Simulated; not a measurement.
# MoW: a trial structure relaxed, part 2 of 3

Where does this trial cell of MoW go when cell and atoms are let free?

DFT PBE, scalar-relativistic, plane waves, PAW. The steps go on from the part before.

### 4 Coarse relaxation, continued

The end of the coarse run is the new start.

input.yaml

```yaml
crystal:
  lattice:
    - [2.5325252303, 0.0, 0.0]
    - [0.0, 4.884009839, 0.0]
    - [0.0, 0.0, 23.8]
  atoms:
    - { symbol: Mo, position: [0.5, 0.5, 0.2941176471] }
    - { symbol: W, position: [0.5, 0.0, 0.2941176471] }
  periodic: [true, true, false]
basis:
  ecutwfc: 420
kpoints:
  mp_grid: { grid: [6, 4, 1] }
hamiltonian:
  xc: pbe
scf:
  occupations: { method: gaussian, width: 0.1 }
  lower_state_search: "off"
output:
  forces: true
  stress: true
  eigenvalues: true
relax:
  adjacent_minimum: "off"
  f_tol: 0.04
  max_steps: 70
  cell: { stress_2d_tol: 0.16 }
```

Command:

```console
dft run input.yaml --threads 1 --pin off --max-ram 2560MiB --backend cpu --events-out ev --progress --plain --runs-dir out
```

The log of the run:

```text
Warning: RAYON_NUM_THREADS=1 ignored (pool sized by the plan → 1); use --threads N
Engine: dft, x86_64-unknown-linux-gnu
Pseudopotentials: kind: paw
Pseudopotential: Mo, paw, valence charge 14, recommended cutoff 420 eV (normal), Mo.paw
Pseudopotential: W, paw, valence charge 14, recommended cutoff 420 eV (normal), W.paw
Functional definition: PBE
  parameter kappa = 0.804
  parameter beta = 0.06672455060314922
  exchange = pbe_x(kappa = kappa, mu = beta*pi^2/3)
  correlation = pbe_c(beta = beta)
Crystal: 2 atoms, lattice volume = 294.379 Å³
Basis set: ecut = 420 eV, 5747 PW (Γ), exchange–correlation on 36×72×320 points (8 copies of the dense FFT grid, shifted against one another)
Bands: 18, of which v1, the nominal top of the filled ones, is band 14 counted from 1 (13 counted from 0)
Symmetry: 8 space group operations
Space group: Pmmm (ITA 47), of the structure as read, at distance tolerance 6.7e-5 Å
k-points: 12 of 24
Non-local potential: Mo, projectors of the file, l = 0: 3, l = 1: 2, l = 2: 2, l = 3: 1
Non-local potential: W, projectors of the file, l = 0: 3, l = 1: 2, l = 2: 2, l = 3: 1
PAW form: soft (Blöchl's): semilocal exchange-correlation on the pseudo side does not see the compensation charge
PAW one-centre angular grid: Mo, 590 points (default); XC on 64 Gauss nodes
PAW one-centre angular grid: W, 590 points (default); XC on 64 Gauss nodes
Initial density: superposition of atomic densities (neutral atoms: chi_scale 0, normalization atom), corrected by the library's trained network
Initial wavefunctions: pseudopotential atomic-orbital guess
Functional: x = pbe(κ = 0.804, μ = 0.2195149727645171), c = pbe(β = 0.06672455060314922)
SCF iter   1: F=—  HF=-15335.202981 eV  |F-HF|=—  |Δ(HF+E_count)|=         —  Δρ=6.72e-3  dr2=1.03e-1  ethr=1.77e-3  ⟨swp⟩=12.8  Hψ=1749  notcnv=0
preconditioner: auto → LDOS  [insulator: Δε(μ)=0.120 eV  Ē_g=3.784 eV  σ=0.100 eV  W_gap=0.60  n_scr=34 (ndim 8)  ℏωp=7.5 eV  f_vac=0.789  D(μ)=1.66/eV (n_scr^D=6)  ε∞_Penn≈4.9  β→1.0]
SCF iter   2: F=—  HF=-15335.189026 eV  |F-HF|=—  |Δ(HF+E_count)|=   1.40e-2  Δρ=3.15e-3  dr2=2.56e-2  ethr=3.69e-4  ⟨swp⟩=3.8  Hψ=633  notcnv=0  defer=3
SCF iter   3: F=—  HF=-15335.183187 eV  |F-HF|=—  |Δ(HF+E_count)|=   5.84e-3  Δρ=5.56e-4  dr2=8.58e-4  ethr=9.13e-5  ⟨swp⟩=4.0  Hψ=551  notcnv=0  defer=3
SCF iter   4: F=—  HF=-15335.183266 eV  |F-HF|=—  |Δ(HF+E_count)|=   7.88e-5  Δρ=1.40e-4  dr2=7.87e-5  ethr=3.07e-6  ⟨swp⟩=4.1  Hψ=492  notcnv=0  defer=3
SCF iter   5: F=—  HF=-15335.183314 eV  |F-HF|=—  |Δ(HF+E_count)|=   4.78e-5  Δρ=3.82e-5  dr2=3.31e-6  ethr=2.81e-7  ⟨swp⟩=3.5  Hψ=444  notcnv=0  defer=3
SCF iter   6: F=—  HF=-15335.183324 eV  |F-HF|=—  |Δ(HF+E_count)|=   1.03e-5  Δρ=1.29e-5  dr2=4.91e-7  ethr=1.18e-8  ⟨swp⟩=3.9  Hψ=489  notcnv=0  defer=3
SCF iter   7: F=-15335.183325 eV  HF=-15335.183325 eV  |F-HF|=1.20e-7  |Δ(HF+E_count)|=   5.05e-7  Δρ=2.45e-6  dr2=2.10e-8  ethr=3.57e-10  ⟨swp⟩=14.2  Hψ=1482  notcnv=0
SCF 1 converged in 7 iterations: F = -15335.183325 eV  dr2 = 2.10e-8
relax step   1: F+E_penalty+E_count = -15335.18332476 eV  Δ(F+E_penalty+E_count) = +0.000e0 eV  max|allowed force component| = 3.155e-30 eV/Å  Δτ_max = 0.0000 Å  P = -1.566 N/m  Ω = 294.379 Å³  fix = [c, alpha, beta]  reactions: c +0.000 N/m  (7 SCF iters, dr2 threshold 1.00e-7 eV, accepted)
Crystal: 2 atoms, lattice volume = 286.177 Å³
Basis set: ecut = 420 eV, 5551 PW (Γ), exchange–correlation on 36×72×320 points (8 copies of the dense FFT grid, shifted against one another)
Initial density: handed on by an earlier stage of this run
Initial wavefunctions: those handed on with the density
iter 1 solved again at ethr=1.20e-4 eV; its pass at ethr=3.10e-3 eV (dr2=3.37e-2 eV) is discarded
SCF iter   1: F=—  HF=-15335.319454 eV  |F-HF|=—  |Δ(HF+E_count)|=         —  Δρ=2.89e-3  dr2=3.51e-2  ethr=1.20e-4  ⟨swp⟩=2.8  Hψ=1987  notcnv=0
preconditioner: auto → LDOS  [metal: Δε(μ)=0.056 eV  Ē_g=3.984 eV  σ=0.100 eV  W_gap=0.29  n_scr=36 (ndim 8)  ℏωp=7.6 eV  f_vac=0.781  D(μ)=2.57/eV (n_scr^D=10)  β→1.0]
SCF iter   2: F=—  HF=-15335.308773 eV  |F-HF|=—  |Δ(HF+E_count)|=   1.07e-2  Δρ=1.61e-3  dr2=9.61e-3  ethr=1.20e-4  ⟨swp⟩=2.8  Hψ=435  notcnv=0
SCF iter   3: F=—  HF=-15335.307544 eV  |F-HF|=—  |Δ(HF+E_count)|=   1.23e-3  Δρ=3.57e-4  dr2=1.03e-3  ethr=3.43e-5  ⟨swp⟩=3.8  Hψ=508  notcnv=0
SCF iter   4: F=—  HF=-15335.307509 eV  |F-HF|=—  |Δ(HF+E_count)|=   3.42e-5  Δρ=1.10e-4  dr2=9.02e-5  ethr=3.69e-6  ⟨swp⟩=3.2  Hψ=367  notcnv=0
SCF iter   5: F=—  HF=-15335.307516 eV  |F-HF|=—  |Δ(HF+E_count)|=   6.40e-6  Δρ=5.83e-5  dr2=2.02e-5  ethr=3.22e-7  ⟨swp⟩=3.4  Hψ=422  notcnv=0
SCF iter   6: F=—  HF=-15335.307518 eV  |F-HF|=—  |Δ(HF+E_count)|=   1.85e-6  Δρ=1.33e-5  dr2=1.33e-6  ethr=7.22e-8  ⟨swp⟩=3.1  Hψ=335  notcnv=0
SCF iter   7: F=-15335.307519 eV  HF=-15335.307518 eV  |F-HF|=2.08e-7  |Δ(HF+E_count)|=   6.98e-7  Δρ=3.51e-6  dr2=2.64e-8  ethr=7.14e-10  ⟨swp⟩=13.0  Hψ=1432  notcnv=0
the search or the solves at the SCF's close seem to have found levels that the self-consistency loop had missed (the run counts 3). By its estimate they hold under 1e-12 electrons; where the run keeps them, the occupations were computed again with them
SCF 2 converged in 7 iterations: F = -15335.307519 eV  dr2 = 2.64e-8
relax step   2: F+E_penalty+E_count = -15335.30751851 eV  Δ(F+E_penalty+E_count) = -1.242e-1 eV  max|allowed force component| = 0.000e0 eV/Å  Δτ_max = 0.0000 Å  P = +1.319 N/m  Ω = 286.177 Å³  energy of the carried Pulay correction = +2.950e-4 eV  fix = [c, alpha, beta]  reactions: c +0.000 N/m  (7 SCF iters, dr2 threshold 2.00e-7 eV, accepted)
Crystal: 2 atoms, lattice volume = 290.502 Å³
Basis set: ecut = 420 eV, 5651 PW (Γ), exchange–correlation on 36×72×320 points (8 copies of the dense FFT grid, shifted against one another)
iter 1 solved again at ethr=2.33e-5 eV; its pass at ethr=3.10e-3 eV (dr2=6.52e-3 eV) is discarded
SCF iter   1: F=—  HF=-15335.316778 eV  |F-HF|=—  |Δ(HF+E_count)|=         —  Δρ=9.32e-4  dr2=6.35e-3  ethr=2.33e-5  ⟨swp⟩=3.1  Hψ=1761  notcnv=0
preconditioner: auto → LDOS  [insulator: Δε(μ)=0.098 eV  Ē_g=3.847 eV  σ=0.100 eV  W_gap=0.50  n_scr=34 (ndim 8)  ℏωp=7.5 eV  f_vac=0.781  D(μ)=2.12/eV (n_scr^D=8)  ε∞_Penn≈4.8  β→1.0]
SCF iter   2: F=—  HF=-15335.315621 eV  |F-HF|=—  |Δ(HF+E_count)|=   1.16e-3  Δρ=8.10e-4  dr2=4.47e-3  ethr=2.27e-5  ⟨swp⟩=2.6  Hψ=328  notcnv=0
SCF iter   3: F=—  HF=-15335.315311 eV  |F-HF|=—  |Δ(HF+E_count)|=   3.10e-4  Δρ=2.11e-4  dr2=3.18e-4  ethr=1.60e-5  ⟨swp⟩=2.2  Hψ=271  notcnv=0
SCF iter   4: F=—  HF=-15335.315313 eV  |F-HF|=—  |Δ(HF+E_count)|=   1.85e-6  Δρ=5.69e-5  dr2=2.85e-5  ethr=1.13e-6  ⟨swp⟩=2.8  Hψ=305  notcnv=0
SCF iter   5: F=—  HF=-15335.315315 eV  |F-HF|=—  |Δ(HF+E_count)|=   2.09e-6  Δρ=1.96e-5  dr2=1.81e-6  ethr=1.02e-7  ⟨swp⟩=3.2  Hψ=406  notcnv=0
SCF iter   6: F=-15335.315316 eV  HF=-15335.315316 eV  |F-HF|=4.59e-8  |Δ(HF+E_count)|=   1.16e-6  Δρ=4.33e-6  dr2=1.53e-7  ethr=7.14e-10  ⟨swp⟩=9.8  Hψ=1505  notcnv=0
the search or the solves at the SCF's close seem to have found levels that the self-consistency loop had missed (the run counts 1). By its estimate they hold under 1e-12 electrons; where the run keeps them, the occupations were computed again with them
SCF 3 converged in 6 iterations: F = -15335.315316 eV  dr2 = 1.53e-7
relax step   3: F+E_penalty+E_count = -15335.31531588 eV  Δ(F+E_penalty+E_count) = -7.797e-3 eV  max|allowed force component| = 4.733e-30 eV/Å  Δτ_max = 0.0000 Å  P = -0.459 N/m  Ω = 290.502 Å³  energy of the carried Pulay correction = +1.324e-4 eV  fix = [c, alpha, beta]  reactions: c -0.000 N/m  (6 SCF iters, dr2 threshold 2.00e-7 eV, accepted)
Crystal: 2 atoms, lattice volume = 289.340 Å³
Basis set: ecut = 420 eV, 5631 PW (Γ), exchange–correlation on 36×72×320 points (8 copies of the dense FFT grid, shifted against one another)
iter 1 solved again at ethr=1.43e-6 eV; its pass at ethr=3.10e-3 eV (dr2=4.00e-4 eV) is discarded
SCF iter   1: F=—  HF=-15335.316192 eV  |F-HF|=—  |Δ(HF+E_count)|=         —  Δρ=2.16e-4  dr2=4.01e-4  ethr=1.43e-6  ⟨swp⟩=3.8  Hψ=1703  notcnv=0
preconditioner: auto → LDOS  [metal: Δε(μ)=0.075 eV  Ē_g=3.881 eV  σ=0.100 eV  W_gap=0.40  n_scr=36 (ndim 8)  ℏωp=7.6 eV  f_vac=0.781  D(μ)=2.31/eV (n_scr^D=8)  β→1.0]
SCF iter   2: F=—  HF=-15335.316128 eV  |F-HF|=—  |Δ(HF+E_count)|=   6.34e-5  Δρ=2.15e-4  dr2=3.40e-4  ethr=1.43e-6  ⟨swp⟩=2.5  Hψ=308  notcnv=0
SCF iter   3: F=—  HF=-15335.316112 eV  |F-HF|=—  |Δ(HF+E_count)|=   1.61e-5  Δρ=4.69e-5  dr2=1.46e-5  ethr=1.21e-6  ⟨swp⟩=2.2  Hψ=265  notcnv=0
SCF iter   4: F=—  HF=-15335.316127 eV  |F-HF|=—  |Δ(HF+E_count)|=   1.49e-5  Δρ=1.22e-5  dr2=1.40e-6  ethr=5.22e-8  ⟨swp⟩=2.9  Hψ=322  notcnv=0
SCF iter   5: F=-15335.316127 eV  HF=-15335.316127 eV  |F-HF|=1.03e-7  |Δ(HF+E_count)|=   1.66e-8  Δρ=3.66e-6  dr2=6.97e-8  ethr=7.14e-10  ⟨swp⟩=9.5  Hψ=1478  notcnv=0
SCF 4 converged in 5 iterations: F = -15335.316127 eV  dr2 = 6.97e-8
relax step   4: F+E_penalty+E_count = -15335.31612724 eV  Δ(F+E_penalty+E_count) = -8.114e-4 eV  max|allowed force component| = 2.682e-29 eV/Å  Δτ_max = 0.0000 Å  P = -0.017 N/m  Ω = 289.340 Å³  energy of the carried Pulay correction = +1.763e-4 eV  fix = [c, alpha, beta]  reactions: c -0.000 N/m  (5 SCF iters, dr2 threshold 2.00e-7 eV, accepted)
Initial wavefunctions: pseudopotential atomic-orbital guess (no wavefunctions were taken with the density)
iter 1 solved again at ethr=3.72e-7 eV; its pass at ethr=3.10e-3 eV (dr2=1.04e-4 eV) is discarded
SCF iter   1: F=—  HF=-15335.315478 eV  |F-HF|=—  |Δ(HF+E_count)|=         —  Δρ=5.32e-5  dr2=7.17e-7  ethr=3.72e-7  ⟨swp⟩=6.4  Hψ=2689  notcnv=0
preconditioner: auto → LDOS  [metal: Δε(μ)=0.081 eV  Ē_g=3.879 eV  σ=0.100 eV  W_gap=0.42  n_scr=36 (ndim 8)  ℏωp=7.6 eV  f_vac=0.781  D(μ)=2.28/eV (n_scr^D=8)  β→1.0]
SCF iter   2: F=—  HF=-15335.315970 eV  |F-HF|=—  |Δ(HF+E_count)|=   4.92e-4  Δρ=4.62e-6  dr2=3.52e-8  ethr=2.56e-9  ⟨swp⟩=4.3  Hψ=592  notcnv=0
SCF iter   3: F=—  HF=-15335.315970 eV  |F-HF|=—  |Δ(HF+E_count)|=   4.69e-8  Δρ=1.44e-6  dr2=6.08e-9  ethr=1.26e-10  ⟨swp⟩=3.5  Hψ=508  notcnv=0
SCF iter   4: F=—  HF=-15335.315970 eV  |F-HF|=—  |Δ(HF+E_count)|=   1.13e-7  Δρ=5.97e-7  dr2=1.83e-9  ethr=2.17e-11  ⟨swp⟩=4.2  Hψ=465  notcnv=0
SCF iter   5: F=—  HF=-15335.315970 eV  |F-HF|=—  |Δ(HF+E_count)|=   2.21e-8  Δρ=4.23e-7  dr2=1.05e-9  ethr=6.53e-12  ⟨swp⟩=3.0  Hψ=375  notcnv=0
SCF iter   6: F=-15335.315970 eV  HF=-15335.315970 eV  |F-HF|=1.05e-7  |Δ(HF+E_count)|=   1.10e-7  Δρ=2.14e-7  dr2=1.58e-10  ethr=1.00e-12  ⟨swp⟩=10.3  Hψ=1386  notcnv=0
SCF 5 converged in 6 iterations: F = -15335.315970 eV  dr2 = 1.58e-10
relax step   5: F+E_penalty+E_count = -15335.31597017 eV  Δ(F+E_penalty+E_count) = +1.571e-4 eV  max|allowed force component| = 2.524e-29 eV/Å  Δτ_max = 0.0000 Å  P = -0.017 N/m  Ω = 289.340 Å³  fix = [c, alpha, beta]  reactions: c -0.000 N/m  stress off target by 2.85e-2 N/m on what of the cell is left free  SCF on the basis re-selected at this cell (its energy is not comparable with the rows above)  (6 SCF iters)
basis re-selected at this cell: Δ(F+E_penalty+E_count) = +1.571e-4 eV, ΔP = -0.000 N/m vs the last step (what re-selecting the basis moved, of the pressure what is left beyond the Pulay correction that the steps carried, after the strain that the cell walked since its last selection, with what the two solves' SCF thresholds leave and, on support functions, any second-order correction that the steps lacked; it is no measure of the basis error at this ecutwfc). This SCF's stress stands 2.85e-2 N/m from its target on what of the cell is left free (relax.cell.stress_2d_tol is 1.60e-1 N/m) and its largest allowed force component is 2.52e-29 eV/Å (relax.f_tol is 4.00e-2 eV/Å): within both
SCF converged after 6 iterations
Free energy (F): -15335.315970 eV
Harris-Foulkes:  -15335.315970 eV  (|F-HF|=1.05e-7)
Internal energy: -15335.304598 eV  (E = F + TS)
E sigma→0 (E₀):  -15335.310284 eV
Entropy (-TS):   -0.011372 eV (-5.686 meV/atom)
Fermi energy:    -5.359152 eV
--- Per-component energies (eV) ---
  E_band       = -873.201459
  E_kinetic    = 889.975506
  E_local      = -32935.248391  (includes V_loc(G=0)·N_el)
  E_nonlocal   = 150.523245
  E_hartree    = 15877.233633
  E_xc         = -445.698754
  E_vxc        = -461.462749  (∫ρ·V_xc dr)
  E_paw        = -11765.810877  (= ΣΔE_a)
  E_vpaw       = -271.455579  (= ΣTr[D̂ρ^β])
  E_aug_tail   = -0.000018  (compensation charges beyond the density's cutoff)
  E_ewald      = 12893.721058
  E_smearing   = -0.011372  (= −TS)
  E_closure    = 0.000000  (closes the sum)
  Σ components = -15335.315970   (vs F -15335.315970, Δ=0.00e0)
--- Forces (eV/Å), atoms counted from 1 ---
  atom   1  Mo     0.00000000     0.00000000     0.00000000
  atom   2  W     -0.00000000     0.00000000     0.00000000
  max |Σ_I F_I| component: 3.16e-30 eV/Å
--- 2D stress c σ (N/m, compression-positive) ---
       -0.028498       0.000000      -0.000000
        0.000000      -0.004743       0.000000
       -0.000000       0.000000      -0.000000
  P = ½ c Tr σ = -0.0166 N/m
--- Band table (eV; the first three rows and the last of 12) ---
  k-point 0: bands = ["-78.7421", "-65.8997", "-43.4502", "-43.1368", "-41.6824", "-39.9514", "-39.7660", "-38.6764", "-10.9798", "-9.3919", "-8.3073", "-8.2453", "-6.9705", "-4.5856", "-4.4027", "-3.1579", "-2.5848", "-1.8642"]
  k-point 1: bands = ["-78.7419", "-65.9015", "-43.3251", "-43.1350", "-41.6813", "-39.9548", "-39.9437", "-38.6783", "-10.4471", "-8.8145", "-8.4389", "-7.8399", "-6.6969", "-5.1500", "-5.1168", "-3.4594", "-2.7304", "-1.9838"]
  k-point 2: bands = ["-78.7417", "-65.9033", "-43.1866", "-43.1332", "-41.6802", "-40.1343", "-39.9582", "-38.6803", "-9.9380", "-8.8496", "-6.8381", "-6.6601", "-6.5380", "-6.5130", "-5.7782", "-5.5873", "-1.9336", "-1.5809"]
  k-point 11: bands = ["-78.5129", "-65.5318", "-44.0079", "-42.8955", "-42.8497", "-41.0209", "-39.8254", "-39.6608", "-8.3568", "-8.3344", "-7.6031", "-7.5616", "-4.6700", "-4.4883", "-4.2543", "-4.0289", "-3.5170", "-3.1304"]
--- Relaxed structure (4 steps of the walk, 4 accepted, 1 SCFs on fresh bases) ---
  F+E_penalty+E_count = -15335.31597017 eV   max|allowed force component| = 2.524e-29 eV/Å   (the final SCF, on the basis selected at the relaxed cell)
  cell:  # Å, volume = 289.3397 Å³
    - [2.438269446216392, -1.6497103349816857e-34, 1.1481157026398433e-97]
    - [-3.1814891362784536e-34, 4.985966662618682, 1.1790398860754143e-80]
    - [1.0789686671588012e-96, 5.745514487812821e-80, 23.8]
  atoms:
    - { symbol: Mo, position: [0.49999999999999994, 0.49999999999999994, 0.29411764709999993] }
    - { symbol: W, position: [0.49999999999999994, 1.5665524605492309e-34, 0.29411764709999993] }
```

Wall time 53 s (1 thread of Intel Xeon at 2.50GHz (Skylake/Cascade Lake), shared host); peak memory 0.51 GiB.

Relaxation path:

```
step  energy from step 1 (eV/cell)  largest force component (eV/Å)  area (Å²)
   1                        0.0000                          0.0000     12.369
   2                       -0.1242                          0.0000     12.024
   3                       -0.1320                          0.0000     12.206
   4                       -0.1328                          0.0000     12.157
   5                       -0.1326                          0.0000     12.157
```

Step 1 is the start. The plane-wave basis is chosen anew at step 5, where the geometry repeats and the energy can jump.

```
                                               before          after
                                 a (Å)          2.533          2.438
                                 b (Å)          4.884          4.986
                                 γ (°)           90.0           90.0
                        area (Å²/atom)           6.18           6.08
thickness between outermost nuclei (Å)           0.00           0.00
                 shortest distance (Å)          2.442          2.438
                           layer group  pmmm (No. 37)  pmmm (No. 37)
```

### 5 Spin check on a coarse mesh

input.yaml

```yaml
crystal:
  lattice:
    - [2.4382694462, 0.0, 0.0]
    - [0.0, 4.9859666626, 0.0]
    - [0.0, 0.0, 23.8]
  atoms:
    - { symbol: Mo, position: [0.5, 0.5, 0.2941176471], spin: 1.0 }
    - { symbol: W, position: [0.5, 0.0, 0.2941176471] }
  periodic: [true, true, false]
basis:
  ecutwfc: 420
kpoints:
  mp_grid: { grid: [8, 4, 1] }
hamiltonian:
  xc: pbe
scf:
  occupations: { method: gaussian, width: 0.1 }
  lower_state_search: "off"
output:
  forces: true
  stress: true
  eigenvalues: true
  populations: true
magnetization:
  spin_polarized: true
```

Command:

```console
dft run input.yaml --threads 1 --pin off --max-ram 2560MiB --backend cpu --events-out ev --progress --plain --runs-dir out
```

The log of the run, shortened:

```text
[...]
SCF converged after 22 iterations
Magnetization: 0.0000 μB (14.0000 up, 14.0000 down)
Absolute magnetization: 0.0000 μB (∫|ρ↑−ρ↓|, with the PAW one-centre terms)
Spin contamination: 0.0000 ħ² per cell (⟨S²⟩ above its minimum at these occupations)
Per-site moments (μB) at R_I (Å): [(-4.389748044038016e-6, 1.0057861465575), (1.0341022379886218e-5, 1.0057861465575)]
Free energy (F): -15335.081001 eV
[...]
  P = ½ c Tr σ = 0.4177 N/m
--- Band table (eV; the first three rows and the last of 30) ---
  k-point 0 ↑: bands = ["-79.0740", "-66.0934", "-43.6702", "-43.4251", "-42.1249", "-40.1716", "-39.9046", "-38.8986", "-11.2127", "-9.6490", "-8.5534", "-8.4534", "-7.1498", "-4.7004", "-4.5889", "-3.3488", "-2.7223", "-2.0457", "-1.8999"]
[...]
--- Löwdin populations: 2 sites ---
  site symbol       q [e]    m [muB]
     0     Mo     14.0183    -0.0000
     1      W     13.7843     0.0000
  spilling = 0.007051 (of n_electrons = 28.000000)
```

Wall time 53 s (1 thread of Intel Xeon at 2.50GHz (Skylake/Cascade Lake), shared host); peak memory 0.59 GiB.

By site:

```
atom  Löwdin electrons
 Mo1             14.02
  W2             13.78
```

The Löwdin counts miss 0.20 of the 28 electrons, which the atomic orbitals do not span, so they are no charges.

The same cell is solved with trial moments on Mo. The largest site moment that stays is 0.00 μB and the cell's total 0.00 μB. The workflow keeps spin only above 0.25 μB on a site, so the next run goes without spin.

### 6 Relaxation on the finer mesh

The end of the coarse run is the new start.

input.yaml

```yaml
crystal:
  lattice:
    - [2.4382694462, 0.0, 0.0]
    - [0.0, 4.9859666626, 0.0]
    - [0.0, 0.0, 23.8]
  atoms:
    - { symbol: Mo, position: [0.5, 0.5, 0.2941176471] }
    - { symbol: W, position: [0.5, 0.0, 0.2941176471] }
  periodic: [true, true, false]
basis:
  ecutwfc: 420
kpoints:
  mp_grid: { grid: [22, 12, 1] }
hamiltonian:
  xc: pbe
scf:
  occupations: { method: gaussian, width: 0.1 }
output:
  forces: true
  stress: true
  eigenvalues: true
relax:
  adjacent_minimum: "off"
  f_tol: 0.01
  max_steps: 80
  cell: { stress_2d_tol: 0.02 }
```

Command:

```console
dft run input.yaml --threads 1 --pin off --max-ram 2560MiB --backend cpu --events-out ev --progress --plain --runs-dir out
```

The log of the run, shortened:

```text
Warning: RAYON_NUM_THREADS=1 ignored (pool sized by the plan → 1); use --threads N
[...]
Pseudopotentials: kind: paw
Pseudopotential: Mo, paw, valence charge 14, recommended cutoff 420 eV (normal), Mo.paw
Pseudopotential: W, paw, valence charge 14, recommended cutoff 420 eV (normal), W.paw
Functional definition: PBE
[...]
Crystal: 2 atoms, lattice volume = 289.340 Å³
[...]
--- Relaxed structure (4 steps of the walk, 4 accepted, 1 SCFs on fresh bases) ---
  F+E_penalty+E_count = -15335.15016110 eV   max|allowed force component| = 3.155e-30 eV/Å   (the final SCF, on the basis selected at the relaxed cell)
  cell:  # Å, volume = 290.5209 Å³
    - [2.48372882345391, 0.0, 0.0]
    - [0.0, 4.914691002494558, 0.0]
    - [0.0, 0.0, 23.8]
  atoms:
    - { symbol: Mo, position: [0.5, 0.5, 0.29411764710000005] }
    - { symbol: W, position: [0.5, 0.0, 0.29411764710000005] }
```

Wall time 5 min (1 thread of Intel Xeon at 2.50GHz (Skylake/Cascade Lake), shared host); peak memory 0.75 GiB.

Step by step:

```
step  energy from step 1 (eV/cell)  largest force component (eV/Å)  area (Å²)
   1                        0.0000                          0.0000     12.157
   2                       -0.0293                          0.0000     12.210
   3                       -0.0304                          0.0000     12.186
   4                       -0.0306                          0.0000     12.207
   5                       -0.0307                          0.0000     12.207
```

Step 1 is the start. The plane-wave basis is chosen anew at step 5, where the geometry repeats and the energy can jump.

```
                                               before          after
                                 a (Å)          2.438          2.484
                                 b (Å)          4.986          4.915
                                 γ (°)           90.0           90.0
                        area (Å²/atom)           6.08           6.10
thickness between outermost nuclei (Å)           0.00           0.00
                 shortest distance (Å)          2.438          2.457
                           layer group  pmmm (No. 37)  pmmm (No. 37)
```

(Continued in part 3 of 3.)
